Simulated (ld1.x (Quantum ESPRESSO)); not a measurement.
# A TM potential for selenium, from input to tests

Aim: build the potential from the settings below, then test how well it stands in for the atom: other configurations, scattering, ghost states and the plane-wave cutoff that it needs.

Method: ld1.x (Quantum ESPRESSO) 7.5, LDA (PZ), scalar-relativistic.

### Step 1. Settings

The settings as typed:

- element: selenium (Se, Z = 34)
- type: norm-conserving Troullier–Martins (Kleinman–Bylander form)
- frozen core: [Ne]
- valence charge: 24
- reference configuration: 3s2 3p6 3d10 4s2 4p4
- partial waves: 3p (bound): rc 0.60 bohr; 3d (bound): rc 0.80 bohr; 3s (bound): rc 0.65 bohr
- occupied shells without a wave: 4p, 4s
- local potential: the s channel
- core correction: Bessel-smoothed model core inside 0.35 bohr

An earlier all-electron run gives the scale for the radii.

All-electron outer shells of the reference configuration (LDA (PZ), scalar-relativistic, ld1.x):

```csv
shell,level (eV),outermost node (bohr),outermost maximum (bohr)
2s,-1604.72,0.06,0.17
2p,-1412.93,–,0.13
3s,-212.67,0.24,0.50
3p,-152.70,0.21,0.50
3d,-53.39,–,0.45
4s,-17.49,0.70,1.51
4p,-6.66,0.74,1.80
```

### Step 2. The generation run

File Se.in:

```
 &input
   title='Se', zed=34., rel=1, dft='PZ', iswitch=3,
   config='[Ar] 3d10 4s2 4p4',
   nld=3, rlderiv=0.90, eminld=-18.0, emaxld=5.0, deld=0.04
 /
 &inputp
   pseudotype=2, tm=.true., lloc=0,
   nlcc=.true., new_core_ps=.true., rcore=0.35,
   file_pseudopw='Se.UPF', file_wfcaegen='ae.wfc', file_wfcncgen='nc.wfc', file_beta='beta', file_chi='chi'
 /
3
3P  2  1   6.00   0.00  0.60  0.60  0.0
3D  3  2  10.00   0.00  0.80  0.80  0.0
3S  1  0   2.00   0.00  0.65  0.65  0.0
 &test
   configts(1)='3s2 3p6 3d10 4s2 4p4'
 /
```

Started as:

```bash
$ ld1.x < Se.in > Se.out
```

Output in Se.out (without the banner and most projector matrices):

```text
     Program LD1 v.7.5
     --------------------------- All-electron run ----------------------------

     Se
     scalar relativistic calculation

     atomic number is 34.00
     dft =PZ   lsd =0 sic =0 latt =0  beta=0.20 tr2=1.0E-14
     Exchange-correlation= PZ
                           (   1   1   0   0   0   0   0)
     mesh =1211 r(mesh) =  99.34906 a.u. xmin = -7.00 dx = 0.01250
     1 Ry =  13.60569312 eV, c = 137.03599908

     n l     nl                  e(Ry)          e(Ha)          e(eV)
     1 0     1S 1( 2.00)      -917.5336      -458.7668    -12483.6809
     2 0     2S 1( 2.00)      -117.9444       -58.9722     -1604.7146
     2 1     2P 1( 6.00)      -103.8482       -51.9241     -1412.9274
     3 0     3S 1( 2.00)       -15.6306        -7.8153      -212.6652
     3 1     3P 1( 6.00)       -11.2234        -5.6117      -152.7024
     3 2     3D 1(10.00)        -3.9239        -1.9619       -53.3868
     4 0     4S 1( 2.00)        -1.2852        -0.6426       -17.4855
     4 1     4P 1( 4.00)        -0.4896        -0.2448        -6.6608

     final scf error:  6.2E-15 reached in  25 iterations

     Etot =   -4853.574020 Ry,   -2426.787010 Ha,  -66036.238660 eV

     Ekin =    4950.988152 Ry,    2475.494076 Ha,   67361.625452 eV
     Encl =  -11707.512851 Ry,   -5853.756426 Ha, -159288.827085 eV
     Eh   =    2072.104553 Ry,    1036.052276 Ha,   28192.418660 eV
     Exc  =    -169.153873 Ry,     -84.576937 Ha,   -2301.455687 eV

     normalization and overlap integrals

     s(1S/1S) =  1.000000  <r> =   0.0441  <r2> =    0.0026  r(max) =   0.0287
     s(2S/2S) =  1.000000  <r> =   0.1962  <r2> =    0.0454  r(max) =   0.1651
     s(2P/2P) =  1.000000  <r> =   0.1713  <r2> =    0.0359  r(max) =   0.1318
     s(3S/3S) =  1.000000  <r> =   0.5752  <r2> =    0.3812  r(max) =   0.5021
     s(3P/3P) =  1.000000  <r> =   0.5904  <r2> =    0.4093  r(max) =   0.5021
     s(3D/3D) =  1.000000  <r> =   0.6311  <r2> =    0.4989  r(max) =   0.4487
     s(4S/4S) =  1.000000  <r> =   1.7891  <r2> =    3.6858  r(max) =   1.5085
     s(4P/4P) =  1.000000  <r> =   2.2974  <r2> =    6.2508  r(max) =   1.7970

     ------------------------ End of All-electron run ------------------------

     --------------------- Generating NC pseudopotential ---------------------

      Generating local pot.: lloc=0, matching radius rcloc =   0.6500

      Computing core charge for nlcc:

       r > 0.35 : true rho core
      Core charge pseudized with two Bessel functions
      Integrated core pseudo-charge :  10.57

      Wfc   3P  rcut= 0.606  Using Troullier-Martins method

      Wfc   3D  rcut= 0.797  Using Troullier-Martins method

     ------------------- End of pseudopotential generation -------------------

     [... the all-electron block is printed once more ...]


     Computing logarithmic derivative in   0.89799
     Computing logarithmic derivative in   0.89799
     Computing the partial wave expansion
       no projector for channel:   0
     R is outside the sphere for l=    1 j= 0.00
     R is outside the sphere for l=    2 j= 0.00

     ---------------------- Testing the pseudopotential ----------------------

     Se
     scalar relativistic calculation

     atomic number is 34.00   valence charge is 24.00
     dft =PZ   lsd =0 sic =0 latt =0  beta=0.20 tr2=1.0E-14
     mesh =1211 r(mesh) =  99.34906 xmin = -7.00 dx = 0.01250

     n l     nl             e AE (Ry)        e PS (Ry)    De AE-PS (Ry)
     1 0     3S   1( 2.00)      -15.63060      -15.63109        0.00048
     2 1     3P   1( 6.00)      -11.22342      -11.22397        0.00055
     3 2     3D   1(10.00)       -3.92386       -3.92393        0.00008
     2 0     4S   1( 2.00)       -1.28516       -1.31341        0.02824  !
     3 1     4P   1( 4.00)       -0.48956       -0.49443        0.00487

     eps = 8.4E-15  iter = 20

     Etot =   -4853.574020 Ry,   -2426.787010 Ha,  -66036.238660 eV
     Etotps =  -771.295455 Ry,    -385.647727 Ha,  -10494.009266 eV

     Ekin =     462.140834 Ry,     231.070417 Ha,    6287.746371 eV
     Encl =   -1557.290028 Ry,    -778.645014 Ha,  -21188.010224 eV
     Ehrt =     616.498138 Ry,     308.249069 Ha,    8387.884473 eV
     Ecxc =     -91.652253 Ry,     -45.826127 Ha,   -1246.992430 eV
     (Ecc =     -27.458724 Ry,     -13.729362 Ha,    -373.594972 eV)
     Epseu=    -200.992146 Ry,    -100.496073 Ha,   -2734.637456 eV

     ---------------------- End of pseudopotential test ----------------------
```

It took 2.1 s on 1 thread, shared host. This counts the later configuration tests of the new file too.

Partial waves on a coarse radial grid (AE all-electron, PS pseudo):

| r (bohr) | 3s AE | 3s PS | 3p AE | 3p PS |
| --- | --- | --- | --- | --- |
| 0.040 | 0.2958 | 0.0896 | -0.3659 | 0.0213 |
| 0.080 | -0.3976 | 0.1827 | -0.7098 | 0.0842 |
| 0.120 | -0.7756 | 0.2828 | -0.7305 | 0.1855 |
| 0.160 | -0.7317 | 0.3933 | -0.4991 | 0.3198 |
| 0.200 | -0.4181 | 0.5175 | -0.1407 | 0.4799 |
| 0.240 | 0.0071 | 0.6569 | 0.2466 | 0.6563 |
| 0.280 | 0.4348 | 0.8106 | 0.6022 | 0.8378 |
| 0.320 | 0.8051 | 0.9730 | 0.8963 | 1.0114 |
| 0.360 | 1.0925 | 1.1335 | 1.1189 | 1.1640 |
| 0.400 | 1.2933 | 1.2769 | 1.2720 | 1.2843 |
| 0.440 | 1.4151 | 1.3868 | 1.3637 | 1.3649 |
| 0.480 | 1.4708 | 1.4511 | 1.4046 | 1.4039 |
| 0.520 | 1.4746 | 1.4661 | 1.4054 | 1.4051 |
| 0.560 | 1.4394 | 1.4373 | 1.3759 | 1.3759 |
| 0.600 | 1.3768 | 1.3766 | 1.3245 | 1.3245 |
| 0.640 | 1.2961 | 1.2961 | 1.2582 | 1.2582 |
| 0.680 | 1.2047 | 1.2047 | 1.1825 | 1.1825 |
| 0.720 | 1.1082 | 1.1082 | 1.1017 | 1.1017 |
| 0.760 | 1.0107 | 1.0107 | 1.0189 | 1.0189 |
| 0.800 | 0.9151 | 0.9151 | 0.9366 | 0.9366 |
| 0.840 | 0.8236 | 0.8236 | 0.8566 | 0.8566 |
| 0.880 | 0.7374 | 0.7374 | 0.7798 | 0.7798 |
| 0.920 | 0.6573 | 0.6573 | 0.7073 | 0.7073 |
| 0.960 | 0.5836 | 0.5836 | 0.6394 | 0.6394 |
| 1.000 | 0.5164 | 0.5164 | 0.5763 | 0.5763 |
| 1.040 | 0.4556 | 0.4556 | 0.5181 | 0.5181 |

(Part 1 of 2 ends here.)
